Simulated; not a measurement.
# Ca2Hg: a trial structure relaxed, part 2 of 2

The task: take a trial cell of Ca2Hg to zero force and stress.

DFT PBE, scalar-relativistic, plane waves, PAW.

## (4) Final relaxation

The end of the coarse run is made exact in the group found at a tolerance of 0.06 Å and reduced to its primitive cell.

Contents of input.yaml:

```yaml
crystal:
  lattice:
    - [0.0, 3.7375715756, 3.7375715756]
    - [3.7375715756, 0.0, 3.7375715756]
    - [3.7375715756, 3.7375715756, 0.0]
  atoms:
    - { symbol: Ca, position: [0.25, 0.25, 0.25] }
    - { symbol: Ca, position: [0.75, 0.75, 0.75] }
    - { symbol: Hg, position: [0.0, 0.0, 0.0] }
basis:
  ecutwfc: 420
kpoints:
  mp_grid: { grid: [12, 12, 12] }
hamiltonian:
  xc: pbe
scf:
  occupations: { method: gaussian, width: 0.1 }
output:
  forces: true
  stress: true
  eigenvalues: true
  write_density: true
  write_potential: true
  elf: true
  volumetric_format: npy
relax:
  adjacent_minimum: "off"
  f_tol: 0.01
  max_steps: 80
  cell: { stress_tol: 0.05 }
```

Launch:

```
> dft run input.yaml --threads 1 --pin off --max-ram 2048MiB --backend cpu --events-out ev --progress --plain --runs-dir out
```

Output:

```text
Warning: RAYON_NUM_THREADS=1 ignored (pool sized by the plan → 1); use --threads N
Engine: dft, aarch64-unknown-linux-gnu
Pseudopotentials: kind: paw
Pseudopotential: Ca, paw, valence charge 10, recommended cutoff 420 eV (normal), Ca.paw
Pseudopotential: Hg, paw, valence charge 20, recommended cutoff 420 eV (normal), Hg.paw
Functional definition: PBE
  parameter kappa = 0.804
  parameter beta = 0.06672455060314922
  exchange = pbe_x(kappa = kappa, mu = beta*pi^2/3)
  correlation = pbe_c(beta = beta)
Crystal: 3 atoms, lattice volume = 104.424 Å³
Basis set: ecut = 420 eV, 2085 PW (Γ), exchange–correlation on 72×72×72 points (8 copies of the dense FFT grid, shifted against one another)
Bands: 24, of which v1, the nominal top of the filled ones, is band 20 counted from 1 (19 counted from 0)
Symmetry: 48 space group operations
Space group: Fm-3m (ITA 225), of the structure as read, at distance tolerance 4.7e-5 Å
k-points: 72 of 1728
Non-local potential: Ca, projectors of the file, l = 0: 3, l = 1: 2, l = 2: 2
Non-local potential: Hg, projectors of the file, l = 0: 3, l = 1: 2, l = 2: 2, l = 3: 1
PAW form: soft (Blöchl's): semilocal exchange-correlation on the pseudo side does not see the compensation charge
PAW one-centre angular grid: Ca, 110 points (default); XC on 64 Gauss nodes
PAW one-centre angular grid: Hg, 590 points (default); XC on 64 Gauss nodes
Initial density: superposition of atomic densities (neutral atoms: chi_scale 0, normalization atom), corrected by the library's trained network
Initial wavefunctions: pseudopotential atomic-orbital guess
Functional: x = pbe(κ = 0.804, μ = 0.2195149727645171), c = pbe(β = 0.06672455060314922)
SCF iter   1: F=—  HF=-17448.033300 eV  |F-HF|=—  |Δ(HF+E_count)|=         —  Δρ=1.51e-3  dr2=5.74e-3  ethr=1.77e-3  ⟨swp⟩=6.7  Hψ=8061  notcnv=0
preconditioner: auto → Kerker (q_TF=auto, 2.325 Å⁻¹)  [metal: Δε(μ)=0.011 eV  Ē_g=6.736 eV  σ=0.100 eV  W_gap=0.06  n_scr=14 (ndim 8)  ℏωp=14.5 eV  f_vac=0.006  D(μ)=5.36/eV (n_scr^D=58)]
SCF iter   2: F=—  HF=-17448.033742 eV  |F-HF|=—  |Δ(HF+E_count)|=   4.43e-4  Δρ=1.02e-3  dr2=3.03e-3  ethr=1.43e-5  ⟨swp⟩=2.0  Hψ=2813  notcnv=0
SCF iter   3: F=—  HF=-17448.033484 eV  |F-HF|=—  |Δ(HF+E_count)|=   2.59e-4  Δρ=3.02e-4  dr2=1.79e-4  ethr=7.57e-6  ⟨swp⟩=2.0  Hψ=2283  notcnv=0
SCF iter   4: F=—  HF=-17448.033478 eV  |F-HF|=—  |Δ(HF+E_count)|=   5.55e-6  Δρ=1.27e-4  dr2=3.55e-5  ethr=4.47e-7  ⟨swp⟩=2.3  Hψ=2457  notcnv=0
SCF iter   5: F=—  HF=-17448.033473 eV  |F-HF|=—  |Δ(HF+E_count)|=   4.85e-6  Δρ=5.69e-5  dr2=8.38e-6  ethr=8.87e-8  ⟨swp⟩=2.0  Hψ=2318  notcnv=0
SCF iter   6: F=—  HF=-17448.033473 eV  |F-HF|=—  |Δ(HF+E_count)|=   1.07e-8  Δρ=1.95e-5  dr2=9.23e-7  ethr=2.10e-8  ⟨swp⟩=2.0  Hψ=2243  notcnv=0
SCF iter   7: F=-17448.033473 eV  HF=-17448.033473 eV  |F-HF|=4.47e-8  |Δ(HF+E_count)|=   1.25e-7  Δρ=8.21e-6  dr2=7.77e-8  ethr=2.50e-10  ⟨swp⟩=7.0  Hψ=12064  notcnv=0
SCF 1 converged in 7 iterations: F = -17448.033473 eV  dr2 = 7.77e-8
relax step   1: F+E_penalty+E_count = -17448.03347331 eV  Δ(F+E_penalty+E_count) = +0.000e0 eV  max|allowed force component| = 1.234e-17 eV/Å  Δτ_max = 0.0000 Å  P = +0.401 GPa  Ω = 104.424 Å³  (7 SCF iters, dr2 threshold 1.00e-7 eV, accepted)
Crystal: 3 atoms, lattice volume = 105.650 Å³
Initial density: handed on by an earlier stage of this run
Initial wavefunctions: those handed on with the density
iter 1 solved again at ethr=4.78e-6 eV; its pass at ethr=3.10e-3 eV (dr2=1.91e-3 eV) is discarded
SCF iter   1: F=—  HF=-17448.035988 eV  |F-HF|=—  |Δ(HF+E_count)|=         —  Δρ=9.12e-4  dr2=2.09e-3  ethr=4.78e-6  ⟨swp⟩=1.7  Hψ=9452  notcnv=0
preconditioner: auto → Kerker (q_TF=auto, 2.321 Å⁻¹)  [metal: Δε(μ)=0.006 eV  Ē_g=6.808 eV  σ=0.100 eV  W_gap=0.03  n_scr=14 (ndim 8)  ℏωp=14.5 eV  f_vac=0.003  D(μ)=5.43/eV (n_scr^D=58)]
SCF iter   2: F=—  HF=-17448.035467 eV  |F-HF|=—  |Δ(HF+E_count)|=   5.21e-4  Δρ=4.23e-4  dr2=5.22e-4  ethr=4.78e-6  ⟨swp⟩=2.0  Hψ=2223  notcnv=0
SCF iter   3: F=—  HF=-17448.035300 eV  |F-HF|=—  |Δ(HF+E_count)|=   1.67e-4  Δρ=1.51e-4  dr2=4.51e-5  ethr=1.30e-6  ⟨swp⟩=2.0  Hψ=2312  notcnv=0
SCF iter   4: F=—  HF=-17448.035281 eV  |F-HF|=—  |Δ(HF+E_count)|=   1.86e-5  Δρ=3.21e-5  dr2=2.21e-6  ethr=1.13e-7  ⟨swp⟩=2.4  Hψ=2635  notcnv=0
SCF iter   5: F=—  HF=-17448.035281 eV  |F-HF|=—  |Δ(HF+E_count)|=   2.73e-7  Δρ=1.18e-5  dr2=3.12e-7  ethr=7.50e-10  ⟨swp⟩=11.0  Hψ=12882  notcnv=0
SCF iter   6: F=-17448.035281 eV  HF=-17448.035281 eV  |F-HF|=6.70e-9  |Δ(HF+E_count)|=   1.89e-8  Δρ=3.73e-6  dr2=4.06e-8  ethr=7.50e-10  ⟨swp⟩=7.9  Hψ=9810  notcnv=0
SCF 2 converged in 6 iterations: F = -17448.035281 eV  dr2 = 4.06e-8
relax step   2: F+E_penalty+E_count = -17448.03528110 eV  Δ(F+E_penalty+E_count) = -1.808e-3 eV  max|allowed force component| = 4.009e-17 eV/Å  Δτ_max = 0.0000 Å  P = +0.109 GPa  Ω = 105.650 Å³  energy of the carried Pulay correction = -1.296e-4 eV  (6 SCF iters, dr2 threshold 3.00e-7 eV, accepted)
Crystal: 3 atoms, lattice volume = 106.114 Å³
iter 1 solved again at ethr=4.70e-7 eV; its pass at ethr=3.10e-3 eV (dr2=1.88e-4 eV) is discarded
SCF iter   1: F=—  HF=-17448.035497 eV  |F-HF|=—  |Δ(HF+E_count)|=         —  Δρ=3.40e-4  dr2=2.92e-4  ethr=4.70e-7  ⟨swp⟩=2.2  Hψ=9577  notcnv=0
preconditioner: auto → Kerker (q_TF=auto, 2.319 Å⁻¹)  [metal: Δε(μ)=0.004 eV  Ē_g=6.769 eV  σ=0.100 eV  W_gap=0.03  n_scr=14 (ndim 8)  ℏωp=14.4 eV  f_vac=0.003  D(μ)=5.43/eV (n_scr^D=58)]
SCF iter   2: F=—  HF=-17448.035427 eV  |F-HF|=—  |Δ(HF+E_count)|=   6.96e-5  Δρ=1.56e-4  dr2=6.94e-5  ethr=4.70e-7  ⟨swp⟩=2.0  Hψ=2303  notcnv=0
SCF iter   3: F=—  HF=-17448.035399 eV  |F-HF|=—  |Δ(HF+E_count)|=   2.79e-5  Δρ=5.67e-5  dr2=6.93e-6  ethr=1.74e-7  ⟨swp⟩=2.0  Hψ=2304  notcnv=0
SCF iter   4: F=—  HF=-17448.035393 eV  |F-HF|=—  |Δ(HF+E_count)|=   6.18e-6  Δρ=1.29e-5  dr2=3.51e-7  ethr=1.73e-8  ⟨swp⟩=2.0  Hψ=2312  notcnv=0
SCF iter   5: F=—  HF=-17448.035393 eV  |F-HF|=—  |Δ(HF+E_count)|=   4.64e-8  Δρ=5.16e-6  dr2=5.72e-8  ethr=8.79e-10  ⟨swp⟩=2.0  Hψ=2283  notcnv=0
SCF iter   6: F=-17448.035393 eV  HF=-17448.035393 eV  |F-HF|=9.20e-10  |Δ(HF+E_count)|=   4.81e-9  Δρ=1.48e-6  dr2=6.69e-9  ethr=7.38e-11  ⟨swp⟩=7.8  Hψ=9869  notcnv=0
SCF 3 converged in 6 iterations: F = -17448.035393 eV  dr2 = 6.69e-9
relax step   3: F+E_penalty+E_count = -17448.03539296 eV  Δ(F+E_penalty+E_count) = -1.119e-4 eV  max|allowed force component| = 1.133e-16 eV/Å  Δτ_max = 0.0000 Å  P = +0.003 GPa  Ω = 106.114 Å³  energy of the carried Pulay correction = -1.782e-4 eV  (6 SCF iters, dr2 threshold 2.95e-8 eV, accepted)
Initial wavefunctions: pseudopotential atomic-orbital guess (no wavefunctions were taken with the density)
iter 1 solved again at ethr=4.59e-8 eV; its pass at ethr=3.10e-3 eV (dr2=1.84e-5 eV) is discarded
SCF iter   1: F=—  HF=-17448.035389 eV  |F-HF|=—  |Δ(HF+E_count)|=         —  Δρ=1.10e-4  dr2=3.67e-7  ethr=4.59e-8  ⟨swp⟩=3.5  Hψ=13051  notcnv=0
preconditioner: auto → Kerker (q_TF=auto, 2.319 Å⁻¹)  [metal: Δε(μ)=0.005 eV  Ē_g=6.752 eV  σ=0.100 eV  W_gap=0.03  n_scr=14 (ndim 8)  ℏωp=14.4 eV  f_vac=0.003  D(μ)=5.43/eV (n_scr^D=58)]
SCF iter   2: F=—  HF=-17448.035525 eV  |F-HF|=—  |Δ(HF+E_count)|=   1.36e-4  Δρ=5.58e-5  dr2=9.37e-8  ethr=9.18e-10  ⟨swp⟩=2.6  Hψ=2877  notcnv=0
SCF iter   3: F=—  HF=-17448.035574 eV  |F-HF|=—  |Δ(HF+E_count)|=   4.88e-5  Δρ=2.94e-6  dr2=3.11e-9  ethr=2.34e-10  ⟨swp⟩=3.0  Hψ=3046  notcnv=0
SCF iter   4: F=—  HF=-17448.035574 eV  |F-HF|=—  |Δ(HF+E_count)|=   1.12e-7  Δρ=5.97e-7  dr2=1.14e-9  ethr=7.77e-12  ⟨swp⟩=2.1  Hψ=2255  notcnv=0
SCF iter   5: F=—  HF=-17448.035574 eV  |F-HF|=—  |Δ(HF+E_count)|=  4.18e-10  Δρ=2.18e-7  dr2=1.57e-10  ethr=2.84e-12  ⟨swp⟩=2.0  Hψ=1874  notcnv=0
SCF iter   6: F=-17448.035574 eV  HF=-17448.035574 eV  |F-HF|=3.64e-12  |Δ(HF+E_count)|=  2.55e-11  Δρ=2.92e-8  dr2=7.76e-13  ethr=1.00e-12  ⟨swp⟩=7.2  Hψ=8718  notcnv=0
SCF 4 converged in 6 iterations: F = -17448.035574 eV  dr2 = 7.76e-13
relax step   4: F+E_penalty+E_count = -17448.03557419 eV  Δ(F+E_penalty+E_count) = -1.812e-4 eV  max|allowed force component| = 1.234e-16 eV/Å  Δτ_max = 0.0000 Å  P = +0.002 GPa  Ω = 106.114 Å³  stress off target by 2.11e-3 GPa  SCF on the basis re-selected at this cell (its energy is not comparable with the rows above)  (6 SCF iters)
basis re-selected at this cell: Δ(F+E_penalty+E_count) = -1.812e-4 eV, ΔP = -0.001 GPa vs the last step (what re-selecting the basis moved, of the pressure what is left beyond the Pulay correction that the steps carried, after the strain that the cell walked since its last selection, with what the two solves' SCF thresholds leave and, on support functions, any second-order correction that the steps lacked; it is no measure of the basis error at this ecutwfc). This SCF's stress stands 2.11e-3 GPa from its target on what of the cell is left free (relax.cell.stress_tol is 5.00e-2 GPa) and its largest allowed force component is 1.23e-16 eV/Å (relax.f_tol is 1.00e-2 eV/Å): within both
SCF converged after 6 iterations
Free energy (F): -17448.035574 eV
Harris-Foulkes:  -17448.035574 eV  (|F-HF|=3.64e-12)
Internal energy: -17448.008426 eV  (E = F + TS)
E sigma→0 (E₀):  -17448.022000 eV
Entropy (-TS):   -0.027148 eV (-9.049 meV/atom)
Fermi energy:    7.261398 eV
--- Per-component energies (eV) ---
  E_band       = -855.106419
  E_kinetic    = 1156.675798
  E_local      = -5341.481619  (includes V_loc(G=0)·N_el)
  E_nonlocal   = 196.687897
  E_hartree    = 2152.726547
  E_xc         = -494.305139
  E_vxc        = -603.861838  (∫ρ·V_xc dr)
  E_paw        = -11659.439101  (= ΣΔE_a)
  E_vpaw       = -568.580688  (= ΣTr[D̂ρ^β])
  E_aug_tail   = 0.000907  (compensation charges beyond the density's cutoff)
  E_ewald      = -3458.873716
  E_smearing   = -0.027148  (= −TS)
  E_closure    = -0.000000  (closes the sum)
  Σ components = -17448.035574   (vs F -17448.035574, Δ=0.00e0)
--- Forces (eV/Å), atoms counted from 1 ---
  atom   1  Ca     0.00000000     0.00000000     0.00000000
  atom   2  Ca    -0.00000000    -0.00000000    -0.00000000
  atom   3  Hg    -0.00000000     0.00000000     0.00000000
  max |Σ_I F_I| component: 5.32e-17 eV/Å
--- Stress (GPa, compression-positive) ---
        0.002105       0.000000      -0.000000
        0.000000       0.002105      -0.000000
        0.000000      -0.000000       0.002105
  P = ⅓ Tr σ = 0.0021 GPa (0.021 kbar)
--- Band table (eV; the first three rows and the last of 72) ---
  k-point 0: bands = ["-108.2494", "-56.6522", "-56.6522", "-56.6522", "-34.6965", "-34.6733", "-15.7294", "-15.7294", "-15.7294", "-15.6410", "-15.6410", "-15.6410", "-0.0902", "-0.0902", "-0.0902", "-0.0155", "-0.0155", "1.0608", "7.1678", "7.1678", "7.1678", "8.5733", "8.5733", "9.2216"]
  k-point 1: bands = ["-108.2494", "-56.6522", "-56.6522", "-56.6522", "-34.6961", "-34.6737", "-15.7280", "-15.7279", "-15.7279", "-15.6430", "-15.6426", "-15.6426", "-0.0923", "-0.0899", "-0.0899", "-0.0146", "-0.0146", "1.1089", "6.9548", "7.1924", "7.1924", "8.5834", "8.5834", "9.4927"]
  k-point 2: bands = ["-108.2494", "-56.6522", "-56.6522", "-56.6522", "-34.6949", "-34.6748", "-15.7240", "-15.7236", "-15.7236", "-15.6488", "-15.6472", "-15.6472", "-0.0983", "-0.0891", "-0.0891", "-0.0122", "-0.0122", "1.2482", "6.5052", "7.2603", "7.2603", "8.6189", "8.6189", "10.0664"]
  k-point 71: bands = ["-108.2494", "-56.6523", "-56.6523", "-56.6522", "-34.6847", "-34.6847", "-15.7511", "-15.7472", "-15.6867", "-15.6867", "-15.6278", "-15.6261", "-0.1157", "-0.1157", "-0.0734", "-0.0180", "0.0153", "2.3338", "5.9851", "5.9851", "6.8536", "8.3699", "9.0264", "9.0264"]
--- Relaxed structure (3 steps of the walk, 3 accepted, 1 SCFs on fresh bases) ---
  F+E_penalty+E_count = -17448.03557419 eV   max|allowed force component| = 1.234e-16 eV/Å   (the final SCF, on the basis selected at the relaxed cell)
  cell:  # Å, volume = 106.1138 Å³
    - [1.847072361924651e-34, 3.757629340135472, 3.757629340135472]
    - [3.757629340135472, 8.916901057567282e-35, 3.757629340135472]
    - [3.757629340135472, 3.757629340135472, -1.9107645123358464e-35]
  atoms:
    - { symbol: Ca, position: [0.25, 0.25, 0.25] }
    - { symbol: Ca, position: [0.75, 0.75, 0.75] }
    - { symbol: Hg, position: [-6.620033751728995e-36, 9.536426999112304e-35, -2.3796337539998812e-35] }
```

It took 42 s on 1 thread of Arm Neoverse V1, shared host; peak memory 0.45 GiB.

Relaxation path:

| step | E - E(step 1) (eV/cell) | largest force component (eV/Å) | pressure (GPa) | volume (Å³) |
| --- | --- | --- | --- | --- |
| 1 | 0.0000 | 0.0000 | 0.40 | 104.42 |
| 2 | -0.0018 | 0.0000 | 0.11 | 105.65 |
| 3 | -0.0019 | 0.0000 | 0.00 | 106.11 |
| 4 | -0.0021 | 0.0000 | 0.00 | 106.11 |

Step 1 is the start. Step 4 repeats the geometry before it on a plane-wave basis chosen anew for that cell, so its energy need not be comparable with the rows above.

Lengths and angles in the start's conventional setting:

|  | before | after | change |
| --- | --- | --- | --- |
| a (Å) | 7.475 | 7.515 | +0.5 % |
| b (Å) | 7.475 | 7.515 | +0.5 % |
| c (Å) | 7.475 | 7.515 | +0.5 % |
| volume (Å³/atom) | 34.81 | 35.37 | +1.6 % |
| shortest distance (Å) | 3.237 | 3.254 | +0.5 % |
| space group (0.01 Å) | Fm-3m | Fm-3m | same |

The run keeps the 48 symmetry operations of the start, so it could not have lowered the symmetry.

Axes a, b and c in the maps are those of this run's conventional cell (a, b, c = 7.515, 7.515, 7.515 Å).

Density in a lattice plane of the grid's cell (edges 7.52 and 7.52 Å, at 0.250 of the third edge), which holds Ca.

Ten even steps from ' ' (0.05 e/Å³) to '@' (6.63 e/Å³):
```
                                                
                                                
          ..::..                  ..::..        
        ::++##++::              ::++##++::      
        --%%@@%%--              --%%@@%%--      
        ::++##++::              ::++##++::      
          ..::..                  ..::..        
                                                
                                                
                                                
                                                
                                                
          ..::..                  ..::..        
        ::++##++::              ::++##++::      
        --%%@@%%--              --%%@@%%--      
        ::++##++::              ::++##++::      
          ..::..                  ..::..        
                                                
                                                
                                                
```
Columns run along the first of these edges and rows up along the second, over one cell in 24 and 20 even steps from the bottom left corner. Atoms in the plane (fractional): Ca at (0.25, 0.25), Ca at (0.75, 0.75), Ca at (0.25, 0.75), Ca at (0.75, 0.25).

ELF in the same plane.

Ten even steps from ' ' (0.06) to '@' (0.86):
```
====--::..      ..::--======--::..      ..::--==
==--..      ..      ..--==--..      ..      ..--
--::    ==%%%%%%==    ::--::    ==%%%%%%==    ::
::    --@@@@@@@@@@--    ::    --@@@@@@@@@@--    
..    ++@@@@%%@@@@++    ..    ++@@@@%%@@@@++    
::    --@@@@@@@@@@--    ::    --@@@@@@@@@@--    
--::    ==%%%%%%==    ::--::    ==%%%%%%==    ::
==--..      ..      ..--==--..      ..      ..--
====--::..      ..::--======--::..      ..::--==
======----::..::----==========----::..::----====
====--::..      ..::--======--::..      ..::--==
==--..      ..      ..--==--..      ..      ..--
--::    ==%%%%%%==    ::--::    ==%%%%%%==    ::
::    --@@@@@@@@@@--    ::    --@@@@@@@@@@--    
..    ++@@@@%%@@@@++    ..    ++@@@@%%@@@@++    
::    --@@@@@@@@@@--    ::    --@@@@@@@@@@--    
--::    ==%%%%%%==    ::--::    ==%%%%%%==    ::
==--..      ..      ..--==--..      ..      ..--
====--::..      ..::--======--::..      ..::--==
======----::..::----==========----::..::----====
```
Columns run along the first of these edges and rows up along the second, over one cell in 24 and 20 even steps from the bottom left corner. Atoms in the plane (fractional): Ca at (0.25, 0.25), Ca at (0.75, 0.75), Ca at (0.25, 0.75), Ca at (0.75, 0.25).

Both are smooth fields of the valence electrons: close to the nuclei they are not physical.

## (5) Results

This closing draws on all 2 parts. Changes of volume or cell count from the first structure of part 1.

```
                              quantity                                                                      value
symmetry at the end (tolerance 0.05 Å)                                                space group Fm-3m (No. 225)
                     conventional cell  a = 7.515 Å, b = 7.515 Å, c = 7.515 Å, α = 90.00°, β = 90.00°, γ = 90.00°
                                volume                                                              35.37 Å³/atom
              energy over the elements                                                              -0.29 eV/atom
                       gap on the mesh                                                               none (metal)
```

What this shows: The space group Fm-3m (No. 225) is kept, and the volume per atom grows by 17.1 % from the first guess. A negative formation energy is needed for stability but isn't enough; other structures and compounds were not set against it here. No finished test with a distortion of lower symmetry is shown, so the end may be a saddle point. The runs treat Hg without spin-orbit coupling.
